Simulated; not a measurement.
# Sn2SeS: levels at named points

Aim: the gap, band edges and levels at named points of Sn2SeS.

Computed with an electronic-structure code (DFT PBE+D3(BJ), scalar-relativistic, plane waves, PAW, unless a step's input says otherwise).

That is the level of the relaxation; later steps name their own.

**1. The starting structure**

Symmetry: Pm, No. 6, monoclinic system. The conventional cell has a = 4.388 Å, b = 8.246 Å, c = 11.237 Å, α = 90.00°, β = 90.00°, γ = 90.00°. Around Sn (site symmetry 1) lie 2 S at 2.65 to 2.79 Å and 1 Se at 2.79 Å. Around Sn (site symmetry m) lie 3 S at 2.65 to 2.79 Å. Sn (site symmetry m) is surrounded by 1 Se at 2.65 Å and 2 S at 2.79 Å. Sn (site symmetry 1) has 2 Se at 2.65 to 2.79 Å and 1 S at 2.79 Å as nearest neighbours. Around Sn (site symmetry m) lie 1 S at 2.65 Å and 2 Se at 2.79 Å. Sn (site symmetry m) is surrounded by 3 Se at 2.65 to 2.79 Å. S (site symmetry 1) is surrounded by 3 Sn at 2.65 to 2.79 Å. S (site symmetry m) is surrounded by 3 Sn at 2.65 to 2.79 Å. Only part of the 12 independent sites is listed.

Coordinates:

```
Sn S Se
1.0
    11.23691    0.00000    0.00000
     0.00000    8.24565    0.00000
     0.00000    0.00000    4.38849
Sn S Se
8 4 4
Direct
  0.12300 0.12500 0.09100
  0.12300 0.62500 0.09100
  0.37700 0.37500 0.59100
  0.37700 0.87500 0.59100
  0.62300 0.12500 0.40900
  0.62300 0.62500 0.40900
  0.87700 0.37500 0.90900
  0.87700 0.87500 0.90900
  0.35700 0.12500 0.01600
  0.35700 0.62500 0.01600
  0.14300 0.37500 0.51600
  0.64300 0.37500 0.98400
  0.14300 0.87500 0.51600
  0.85700 0.12500 0.48400
  0.85700 0.62500 0.48400
  0.64300 0.87500 0.98400
```

**2. Quick check of gap, pressure and forces**

Contents of input.yaml:

```yaml
crystal:
  lattice:
    - [11.23690714, 0.0, 0.0]
    - [0.0, 8.2456464, 0.0]
    - [0.0, 0.0, 4.38849438]
  atoms:
    - { symbol: Sn, position: [0.123, 0.125, 0.091] }
    - { symbol: Sn, position: [0.123, 0.625, 0.091] }
    - { symbol: Sn, position: [0.377, 0.375, 0.591] }
    - { symbol: Sn, position: [0.377, 0.875, 0.591] }
    - { symbol: Sn, position: [0.623, 0.125, 0.409] }
    - { symbol: Sn, position: [0.623, 0.625, 0.409] }
    - { symbol: Sn, position: [0.877, 0.375, 0.909] }
    - { symbol: Sn, position: [0.877, 0.875, 0.909] }
    - { symbol: S, position: [0.357, 0.125, 0.016] }
    - { symbol: S, position: [0.357, 0.625, 0.016] }
    - { symbol: S, position: [0.143, 0.375, 0.516] }
    - { symbol: Se, position: [0.143, 0.875, 0.516] }
    - { symbol: Se, position: [0.857, 0.125, 0.484] }
    - { symbol: Se, position: [0.857, 0.625, 0.484] }
    - { symbol: S, position: [0.643, 0.375, 0.984] }
    - { symbol: Se, position: [0.643, 0.875, 0.984] }
basis:
  ecutwfc: 420
kpoints:
  mp_grid: { grid: [2, 2, 4] }
hamiltonian:
  xc: pbe
  dispersion: d3bj
scf:
  occupations: { method: gaussian, width: 0.1 }
output:
  forces: true
  stress: true
  eigenvalues: true
```

Command:

```sh
> dft run input.yaml --threads 4 --pin off --max-ram 10240MiB --backend cpu --events-out ev --progress --plain --runs-dir out
```

The program printed:

```text
Warning: RAYON_NUM_THREADS=4 ignored (pool sized by the plan → 4); use --threads N
Engine: dft, aarch64-unknown-linux-gnu
Pseudopotentials: kind: paw
Pseudopotential: Sn, paw, valence charge 14, recommended cutoff 420 eV (normal), Sn.paw
Pseudopotential: S, paw, valence charge 6, recommended cutoff 420 eV (normal), S.paw
Pseudopotential: Se, paw, valence charge 16, recommended cutoff 420 eV (normal), Se.paw
Functional definition: PBE
  parameter kappa = 0.804
  parameter beta = 0.06672455060314922
  exchange = pbe_x(kappa = kappa, mu = beta*pi^2/3)
  correlation = pbe_c(beta = beta)
Crystal: 16 atoms, lattice volume = 406.618 Å³
Basis set: ecut = 420 eV, 7969 PW (Γ), exchange–correlation on 160×120×60 points (8 copies of the dense FFT grid, shifted against one another)
Bands: 120, of which v1, the nominal top of the filled ones, is band 100 counted from 1 (99 counted from 0)
Symmetry: 2 space group operations
Space group: Pm (ITA 6), of the structure as read, at distance tolerance 7.4e-5 Å
k-points: 12 of 16 (time reversal used)
Non-local potential: Sn, projectors of the file, l = 0: 2, l = 1: 2, l = 2: 2, l = 3: 2
Non-local potential: S, projectors of the file, l = 0: 2, l = 1: 2, l = 2: 2
Non-local potential: Se, projectors of the file, l = 0: 2, l = 1: 2, l = 2: 3, l = 3: 1
PAW form: soft (Blöchl's): semilocal exchange-correlation on the pseudo side does not see the compensation charge
PAW one-centre angular grid: Sn, 590 points (default); XC on 64 Gauss nodes
PAW one-centre angular grid: S, 110 points (default); XC on 64 Gauss nodes
PAW one-centre angular grid: Se, 590 points (default); XC on 64 Gauss nodes
Initial density: superposition of atomic densities (neutral atoms: chi_scale 0, normalization atom), corrected by the library's trained network
Initial wavefunctions: pseudopotential atomic-orbital guess
Functional: x = pbe(κ = 0.804, μ = 0.2195149727645171), c = pbe(β = 0.06672455060314922)
SCF iter   1: F=—  HF=-73690.627235 eV  |F-HF|=—  |Δ(HF+E_count)|=         —  Δρ=1.41e-3  dr2=1.39e-2  ethr=1.77e-3  ⟨swp⟩=7.1  Hψ=5684  notcnv=0  defer=1
preconditioner: auto → Resta (q_TF=auto, 2.424 Å⁻¹)  ε∞=3.0  [insulator: Δε(μ)=1.095 eV  Ē_g=16.472 eV  σ=0.100 eV  W_gap=1.00  n_scr=108 (ndim 8)  ℏωp=23.3 eV  f_vac=0.000  D(μ)=0.00/eV (n_scr^D=0)  ε∞_Penn≈3.0]
SCF iter   2: F=—  HF=-73690.621967 eV  |F-HF|=—  |Δ(HF+E_count)|=   5.27e-3  Δρ=6.95e-4  dr2=1.90e-3  ethr=6.97e-6  ⟨swp⟩=2.0  Hψ=2593  notcnv=0  defer=3
SCF iter   3: F=—  HF=-73690.622529 eV  |F-HF|=—  |Δ(HF+E_count)|=   5.62e-4  Δρ=2.81e-4  dr2=2.73e-4  ethr=9.50e-7  ⟨swp⟩=2.0  Hψ=2463  notcnv=0
automatic band count: iteration 3 solves 116 bands in place of 120: the levels show a gap, and the empty bands left out lie too high to hold charge; the band table lists the bands solved (type scf.n_extra_bands for more)
SCF iter   4: F=—  HF=-73690.622675 eV  |F-HF|=—  |Δ(HF+E_count)|=   1.46e-4  Δρ=9.58e-5  dr2=3.36e-5  ethr=1.37e-7  ⟨swp⟩=2.0  Hψ=2463  notcnv=0
SCF iter   5: F=—  HF=-73690.622175 eV  |F-HF|=—  |Δ(HF+E_count)|=   5.00e-4  Δρ=2.06e-5  dr2=1.63e-6  ethr=1.68e-8  ⟨swp⟩=2.0  Hψ=2223  notcnv=0
SCF iter   6: F=—  HF=-73690.622176 eV  |F-HF|=—  |Δ(HF+E_count)|=   5.97e-7  Δρ=7.01e-6  dr2=1.79e-7  ethr=8.13e-10  ⟨swp⟩=2.0  Hψ=2463  notcnv=0
SCF iter   7: F=-73690.622176 eV  HF=-73690.622176 eV  |F-HF|=4.00e-9  |Δ(HF+E_count)|=   1.73e-7  Δρ=1.55e-6  dr2=9.15e-9  ethr=5.00e-11  ⟨swp⟩=8.9  Hψ=6450  notcnv=0
SCF 1 converged in 7 iterations: F = -73690.622176 eV  dr2 = 9.15e-9
SCF converged after 7 iterations
Free energy (F): -73690.622176 eV
Harris-Foulkes:  -73690.622176 eV  (|F-HF|=4.00e-9)
Internal energy: -73690.622176 eV  (E = F + TS)
E sigma→0 (E₀):  -73690.622176 eV
Fermi energy:    9.066608 eV
--- Per-component energies (eV) ---
  E_band       = -2296.073101
  E_kinetic    = 2383.907204
  E_local      = -19246.092677  (includes V_loc(G=0)·N_el)
  E_nonlocal   = -2530.726715
  E_hartree    = 10281.010922
  E_xc         = -3871.466515
  E_vxc        = -1515.477511  (∫ρ·V_xc dr)
  E_paw        = -43114.704339  (= ΣΔE_a)
  E_vpaw       = -1949.705228  (= ΣTr[D̂ρ^β])
  E_aug_tail   = -0.002381  (compensation charges beyond the density's cutoff)
  E_ewald      = -17586.916438
  E_disp       = -5.631235  (pairwise vdW)
  E_smearing   = -0.000000  (= −TS)
  E_closure    = -0.000000  (closes the sum)
  Σ components = -73690.622176   (vs F -73690.622176, Δ=0.00e0)
--- Forces (eV/Å), atoms counted from 1 ---
  atom   1  Sn     0.23669896     0.44682250     0.02048696
  atom   2  Sn     0.23669896    -0.44682250     0.02048696
  atom   3  Sn    -0.15862406     0.00000000     0.26657011
  atom   4  Sn     0.49303282    -0.00000000     0.32712397
  atom   5  Sn    -0.60885490     0.44603059    -0.13591829
  atom   6  Sn    -0.60885490    -0.44603059    -0.13591829
  atom   7  Sn    -0.12206796     0.00000000     0.16803123
  atom   8  Sn     0.52737873    -0.00000000     0.10496898
  atom   9  S     -0.21957917     0.00676848    -0.24167068
  atom  10  S     -0.21957917    -0.00676848    -0.24167068
  atom  11  S      0.19243220    -0.00000000    -0.25895857
  atom  12  Se    -0.40782996     0.00000000     0.11869876
  atom  13  Se     0.47396558     0.02453906    -0.08861571
  atom  14  Se     0.47396558    -0.02453906    -0.08861571
  atom  15  S      0.17395761    -0.00000000     0.27005685
  atom  16  Se    -0.46274331     0.00000000    -0.10504564
  max |Σ_I F_I| component: 1.03e-5 eV/Å
--- Stress (GPa, compression-positive) ---
        1.804455      -0.000000       0.178193
       -0.000000      -0.973030      -0.000000
        0.178193      -0.000000      -1.596551
  P = ⅓ Tr σ = -0.2550 GPa (-2.550 kbar)
--- Band table (eV; the first three rows and the last of 12) ---
  k-point 0: bands = ["-38.8119", "-38.8118", "-38.8101", "-38.8100", "-38.8036", "-38.8023", "-38.7953", "-38.7938", "-38.7928", "-38.7928", "-38.7875", "-38.7868", "-38.7868", "-38.7818", "-38.7818", "-38.7792", "-38.7780", "-38.7754", "-38.7712", "-38.7666", "-12.6696", "-12.6689", "-12.6600", "-12.6561", "-12.6504", "-12.6459", "-12.6426", "-12.6419", "-12.6403", "-12.6402", "-12.6361", "-12.6347", "-12.6334", "-12.6308", "-12.6275", "-12.6261", "-12.6232", "-12.6225", "-12.6195", "-12.6176", "-12.6158", "-12.6133", "-12.6130", "-12.6075", "-12.6059", "-12.6026", "-12.6017", "-12.5950", "-12.5933", "-12.5890", "-12.5862", "-12.5828", "-12.5777", "-12.5749", "-12.5728", "-12.5718", "-12.5666", "-12.5605", "-12.5560", "-12.5508", "-5.2309", "-4.7635", "-4.2666", "-4.1504", "-3.9586", "-3.6993", "-3.6429", "-3.3214", "0.9598", "0.9916", "1.4760", "1.7033", "1.7320", "2.6172", "3.2936", "3.6507", "3.7363", "5.0504", "5.0525", "5.1226", "5.2193", "5.2905", "5.7119", "5.7781", "6.3236", "6.3317", "6.3625", "6.3650", "6.3711", "6.7419", "6.8692", "6.8720", "7.0082", "7.4801", "7.6451", "7.6512", "7.8259", "7.9323", "7.9448", "8.0690", "9.6121", "9.6577", "9.6606", "10.1932", "10.1959", "10.4623", "10.4726", "11.2131", "11.2220", "11.7114", "11.7943", "11.8769", "11.9660", "12.0110", "12.1371", "12.1683"]
  k-point 1: bands = ["-38.8119", "-38.8118", "-38.8101", "-38.8100", "-38.8036", "-38.8023", "-38.7953", "-38.7938", "-38.7928", "-38.7928", "-38.7875", "-38.7868", "-38.7868", "-38.7818", "-38.7818", "-38.7792", "-38.7780", "-38.7754", "-38.7712", "-38.7666", "-12.6761", "-12.6680", "-12.6656", "-12.6542", "-12.6532", "-12.6483", "-12.6449", "-12.6430", "-12.6417", "-12.6381", "-12.6371", "-12.6329", "-12.6328", "-12.6316", "-12.6246", "-12.6225", "-12.6223", "-12.6192", "-12.6179", "-12.6155", "-12.6153", "-12.6133", "-12.6115", "-12.6070", "-12.6050", "-12.6032", "-12.6016", "-12.5952", "-12.5929", "-12.5881", "-12.5838", "-12.5816", "-12.5778", "-12.5754", "-12.5731", "-12.5709", "-12.5679", "-12.5602", "-12.5558", "-12.5513", "-4.9671", "-4.5337", "-4.1366", "-4.1045", "-3.8398", "-3.6175", "-3.5281", "-3.3745", "0.7693", "1.3395", "1.3602", "1.9201", "1.9326", "2.0023", "2.1072", "2.9304", "3.9220", "4.4269", "4.4517", "4.8036", "4.8153", "5.5358", "5.5968", "5.6087", "5.6242", "6.0627", "6.2566", "6.3551", "6.3558", "6.5729", "6.6028", "6.6135", "6.6354", "7.1055", "7.4110", "7.5664", "7.7097", "7.7176", "7.9900", "8.3879", "9.9353", "10.1322", "10.1408", "10.1828", "10.8929", "10.9680", "11.4759", "11.5224", "11.7227", "11.9315", "12.0759", "12.2629", "12.5339", "12.5530", "12.8708", "12.8710"]
  k-point 2: bands = ["-38.8119", "-38.8118", "-38.8101", "-38.8100", "-38.8036", "-38.8023", "-38.7953", "-38.7938", "-38.7928", "-38.7928", "-38.7875", "-38.7868", "-38.7868", "-38.7818", "-38.7818", "-38.7792", "-38.7780", "-38.7754", "-38.7712", "-38.7666", "-12.6831", "-12.6731", "-12.6645", "-12.6577", "-12.6530", "-12.6505", "-12.6472", "-12.6466", "-12.6427", "-12.6381", "-12.6346", "-12.6337", "-12.6311", "-12.6290", "-12.6247", "-12.6204", "-12.6184", "-12.6182", "-12.6162", "-12.6161", "-12.6126", "-12.6122", "-12.6091", "-12.6061", "-12.6037", "-12.6024", "-12.6022", "-12.5955", "-12.5916", "-12.5868", "-12.5821", "-12.5818", "-12.5771", "-12.5757", "-12.5723", "-12.5697", "-12.5691", "-12.5600", "-12.5555", "-12.5517", "-4.4861", "-4.2850", "-4.1590", "-3.9962", "-3.7509", "-3.5292", "-3.5190", "-3.4049", "0.5988", "0.7129", "1.8981", "1.9587", "1.9752", "2.0480", "2.1200", "2.1855", "3.5576", "3.5619", "4.0397", "4.0397", "4.9156", "5.0013", "5.0353", "5.0383", "5.4514", "5.4575", "6.3922", "6.3930", "6.4492", "6.4589", "6.7967", "6.8304", "7.0392", "7.0746", "7.1213", "7.1452", "7.8934", "7.9121", "8.4309", "8.4435", "9.9926", "10.0864", "10.3250", "10.3708", "10.4286", "10.4404", "11.4326", "11.4738", "11.5803", "11.5947", "11.7568", "11.7996", "11.8229", "11.9070", "13.5238", "13.5707"]
  k-point 11: bands = ["-38.8119", "-38.8119", "-38.8100", "-38.8100", "-38.8036", "-38.8023", "-38.7953", "-38.7938", "-38.7928", "-38.7928", "-38.7875", "-38.7868", "-38.7868", "-38.7818", "-38.7818", "-38.7792", "-38.7780", "-38.7754", "-38.7712", "-38.7666", "-12.6765", "-12.6678", "-12.6617", "-12.6596", "-12.6581", "-12.6456", "-12.6455", "-12.6437", "-12.6414", "-12.6379", "-12.6365", "-12.6359", "-12.6323", "-12.6300", "-12.6269", "-12.6244", "-12.6241", "-12.6193", "-12.6193", "-12.6162", "-12.6137", "-12.6097", "-12.6087", "-12.6056", "-12.6034", "-12.5990", "-12.5973", "-12.5953", "-12.5912", "-12.5874", "-12.5853", "-12.5827", "-12.5802", "-12.5773", "-12.5727", "-12.5666", "-12.5658", "-12.5657", "-12.5538", "-12.5525", "-4.3254", "-4.2266", "-4.2250", "-4.0813", "-3.7046", "-3.5787", "-3.5769", "-3.4962", "1.0281", "1.1459", "1.1518", "1.2788", "2.0081", "2.0796", "2.1418", "2.2054", "4.4878", "4.5127", "4.5991", "4.6186", "4.6632", "4.7646", "4.8331", "4.8473", "5.8550", "5.8698", "5.8896", "5.9015", "6.2056", "6.2173", "6.2401", "6.2536", "6.8686", "6.8687", "6.8914", "6.8931", "7.4842", "7.4898", "7.5288", "7.5361", "11.0015", "11.1212", "11.1837", "11.2934", "11.7208", "11.7335", "11.8158", "11.8604", "11.9102", "11.9962", "12.0576", "12.0917", "12.4649", "12.5222", "12.5662", "12.6806"]
```

Run time: 15 s. Hardware: 4 threads of Arm Neoverse V1, shared host; peak memory 1.3 GiB.

Read-out: pressure -0.3 GPa, largest force 0.77 eV/Å, gap on this mesh 1.09 eV. Stress or forces are large, so a loose relaxation on a coarse mesh comes first.

(Part 1 of 4 ends here.)
